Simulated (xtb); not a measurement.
**Si4H10S (SMILES [SiH3][SiH2][SiH]([SiH3])S): GFN2-xTB**

Wanted: a structure relaxation of Si4H10S. 

The results are computed with xtb 6.7.1 later snapshot.

1 further run of the same task is left out (set aside as unsound or not needed).

**1. The molecule**

The species is Si4H10S (15 atoms), meant as a singlet with charge 0. SMILES: `[SiH3][SiH2][SiH]([SiH3])S`. Geometry: relaxed at GFN2-xTB. This is one conformer, not always the lowest. The run starts from this shape.

Bond lengths: Si1–Si2 2.320 Å, Si2–Si3 2.340 Å, Si3–Si4 2.326 Å, Si3–S5 2.189 Å, Si1–H6 1.465 Å, Si1–H7 1.467 Å, Si1–H8 1.462 Å, Si2–H9 1.473 Å, Si2–H10 1.471 Å, Si3–H11 1.467 Å, Si4–H12 1.468 Å, Si4–H13 1.464 Å, Si4–H14 1.463 Å, S5–H15 1.324 Å. Some angles: Si1–Si2–Si3 113.7°, Si2–Si3–Si4 118.5°, Si2–Si3–S5 106.9°, Si4–Si3–S5 108.0°, Si1–Si2–H9 110.9°, Si1–Si2–H10 110.8°, Si3–Si2–H9 105.5°, Si3–Si2–H10 111.4°, Si2–Si1–H6 111.7°, Si2–Si1–H7 110.2°.

**2. A geometry optimisation at GFN2-xTB**

The input, .CHRG:

```
0
```

The input, .UHF:

```
0
```

The input, start.xyz:

```xyz
15

Si    -1.93309000     1.10713000     1.20459000
Si     0.15488000     1.66410000     0.35924000
Si     1.11191000    -0.01479000    -0.95994000
Si     1.39552000    -2.12860000    -0.03082000
S     -0.14605000    -0.22103000    -2.73967000
H     -2.92243000     0.93764000     0.13722000
H     -1.86756000    -0.17436000     1.91526000
H     -2.48101000     2.08647000     2.14156000
H      1.11562000     1.90185000     1.44961000
H      0.10190000     2.94584000    -0.35976000
H      2.32875000     0.42196000    -1.65403000
H      0.10653000    -2.65853000     0.42913000
H      2.26194000    -2.00084000     1.14223000
H      1.97772000    -3.14159000    -0.91057000
H     -1.20463000    -0.72526000    -2.12406000
```

The run is started by

```bash
xtb start.xyz -o vtight > run.log
```

Standard output:

```text
* xtb version 6.7.1
[...]
          :  # basis functions                  60          :
[...]
          :  # electrons                        32          :
[...]
          :  Hamiltonian                  GFN2-xTB          :
[...]
          :  net charge                          0          :
          :  unpaired electrons                  0          :
[...]
   *** convergence criteria satisfied after 15 iterations ***
[...]
   *** GEOMETRY OPTIMIZATION CONVERGED AFTER 43 ITERATIONS ***
[...]
   *** convergence criteria satisfied after 3 iterations ***
[...]
         ::                     SUMMARY                     ::
         :::::::::::::::::::::::::::::::::::::::::::::::::::::
         :: total energy             -15.250323687554 Eh    ::
         :: gradient norm              0.000047976005 Eh/a0 ::
         :: HOMO-LUMO gap              3.323546519348 eV    ::
         ::.................................................::
         :: SCC energy               -15.366137020441 Eh    ::
         :: -> isotropic ES            0.042933171975 Eh    ::
         :: -> anisotropic ES         -0.001409835118 Eh    ::
         :: -> anisotropic XC          0.006305518459 Eh    ::
         :: -> dispersion             -0.013738907298 Eh    ::
         :: repulsion energy           0.115813332887 Eh    ::
         :: add. restraining           0.000000000000 Eh    ::
         :: total charge              -0.000000000000 e     ::
         :::::::::::::::::::::::::::::::::::::::::::::::::::::
[...]
        16        2.0000           -0.3550572              -9.6616 (HOMO)
        17                         -0.2329191              -6.3381 (LUMO)
[...]
     #   Z          covCN         q      C6AA      α(0)
     1  14          3.694     0.369   100.492    19.201
     2  14          3.705     0.300   102.212    19.361
     3  14          3.658     0.340   101.483    19.310
     4  14          3.692     0.372   100.435    19.196
     5  16          1.794    -0.494   163.280    21.508
     6   1          0.918    -0.111     5.974     3.823
     7   1          0.917    -0.129     6.679     4.042
     8   1          0.918    -0.110     5.934     3.810
     9   1          0.915    -0.142     7.289     4.223
    10   1          0.916    -0.104     5.706     3.736
    11   1          0.917    -0.098     5.486     3.663
    12   1          0.917    -0.114     6.080     3.856
    13   1          0.918    -0.131     6.786     4.074
    14   1          0.918    -0.084     5.025     3.506
[...]
     #   Z sym  total        # sym  WBO       # sym  WBO       # sym  WBO
 ---------------------------------------------------------------------------
     1  14      3.669 --     6      0.901     8      0.899     7      0.897
                             2      0.850
     2  14      3.680 --     9      0.892    10      0.891     1      0.850
                             3      0.831
     3  14      3.648 --    11      0.892     5      0.869     4      0.836
                             2      0.831
     4  14      3.662 --    13      0.900    14      0.897    12      0.897
                             3      0.836
     5  16      1.939 --    15      0.966     3      0.869
     6   1      0.988 --     1      0.901
     7   1      0.983 --     1      0.897
     8   1      0.987 --     1      0.899
     9   1      0.980 --     2      0.892
[...]
molecular dipole:
                 x           y           z       tot (Debye)
 q only:        0.437       0.139       1.153
   full:        0.342       0.110       1.135       3.025
molecular quadrupole (traceless):
[...]
          | TOTAL ENERGY              -15.250323687554 Eh   |
          | GRADIENT NORM               0.000047976005 Eh/α |
          | HOMO-LUMO GAP               3.323546519348 eV   |
           -------------------------------------------------
[...]
```

Standard error:

```text
normal termination of xtb
```

It also wrote xtbopt.xyz:

```text
15
 energy: -15.250323687554 gnorm: 0.000047976005 xtb: 6.7.1
Si          -2.07858034840259        1.32520033843563        1.02019226984218
Si           0.16804535641620        1.56160407965929        0.48937692805631
Si           1.01939315230756       -0.07543457386767       -0.94877463867908
Si           1.66607918051144       -2.13429080047504       -0.07918261903567
S           -0.50059649631540       -0.43567746997222       -2.48433164344974
H           -2.94560817484463        1.64186677867577       -0.11482052312418
H           -2.36176336737654       -0.06748495599864        1.39025313360033
H           -2.51135558035354        2.15737643060765        2.14310833973428
H            1.01457837893396        1.48140196657906        1.69277588005143
H            0.44175735783385        2.90577542284092       -0.04203042668963
H            2.05238358455779        0.45152326731412       -1.84817363761305
H            0.52116359284766       -2.80933947985679        0.54355173919644
H            2.65879170297020       -1.89549282431605        0.96984040397916
H            2.24193352835344       -3.08018704533905       -1.03557148251652
H           -1.38622186743776       -1.02685113428758       -1.69622372335267
```

Run time: 0.52 s. Hardware: 1 thread of Arm Neoverse V1, shared host.

The path in brief:

```
step  energy from the first frame kept (eV)
   0                                 0.0000
   2                                -0.0004
   4                                -0.0012
   6                                -0.0021
   8                                -0.0030
  10                                -0.0041
  12                                -0.0054
  14                                -0.0061
  16                                -0.0062
  18                                -0.0063
  20                                -0.0063
  22                                -0.0064
  24                                -0.0064
  26                                -0.0065
  28                                -0.0065
  30                                -0.0066
  32                                -0.0067
  34                                -0.0068
  36                                -0.0069
  38                                -0.0069
  40                                -0.0069
  42                                -0.0069
```

After the run. Bond lengths: Si1–Si2 2.321 Å, Si2–Si3 2.339 Å, Si3–Si4 2.327 Å, Si3–S5 2.190 Å, Si1–H6 1.463 Å, Si1–H7 1.469 Å, Si1–H8 1.463 Å, Si2–H9 1.474 Å, Si2–H10 1.471 Å, Si3–H11 1.468 Å, Si4–H12 1.468 Å, Si4–H13 1.464 Å, Si4–H14 1.463 Å, S5–H15 1.325 Å. Some angles: Si1–Si2–Si3 114.9°, Si2–Si3–Si4 119.4°, Si2–Si3–S5 107.1°, Si4–Si3–S5 108.0°, Si1–Si2–H9 111.3°, Si1–Si2–H10 110.8°, Si3–Si2–H9 104.8°, Si3–Si2–H10 110.5°, Si2–Si1–H6 112.0°, Si2–Si1–H7 109.9°.

**3. What came out**

Level: GFN2-xTB.

| quantity | value |
| --- | --- |
| total energy at the end | -15.25032 Eh |
| dipole moment | 3.02 D |
| HOMO energy | -9.66 eV |
| LUMO energy | -6.34 eV |
| HOMO–LUMO gap | 3.32 eV |
| dispersion energy | -36.07 kJ/mol |
| mean polarisability (D4 model) | 135.2 bohr³ |

What this shows: At the final geometry: Bond lengths: Si1–Si2 2.321 Å, Si2–Si3 2.339 Å, Si3–Si4 2.327 Å, Si3–S5 2.190 Å, Si1–H6 1.463 Å, Si1–H7 1.469 Å, Si1–H8 1.463 Å, Si2–H9 1.474 Å, Si2–H10 1.471 Å, Si3–H11 1.468 Å, Si4–H12 1.468 Å, Si4–H13 1.464 Å, Si4–H14 1.463 Å, S5–H15 1.325 Å. Some angles: Si1–Si2–Si3 114.9°, Si2–Si3–Si4 119.4°, Si2–Si3–S5 107.1°, Si4–Si3–S5 108.0°, Si1–Si2–H9 111.3°, Si1–Si2–H10 110.8°, Si3–Si2–H9 104.8°, Si3–Si2–H10 110.5°, Si2–Si1–H6 112.0°, Si2–Si1–H7 109.9°. The optimisation took 43 steps and changed the energy by -0.007 eV. Mulliken charges run from -0.49 on S5 to +0.37 on Si4.
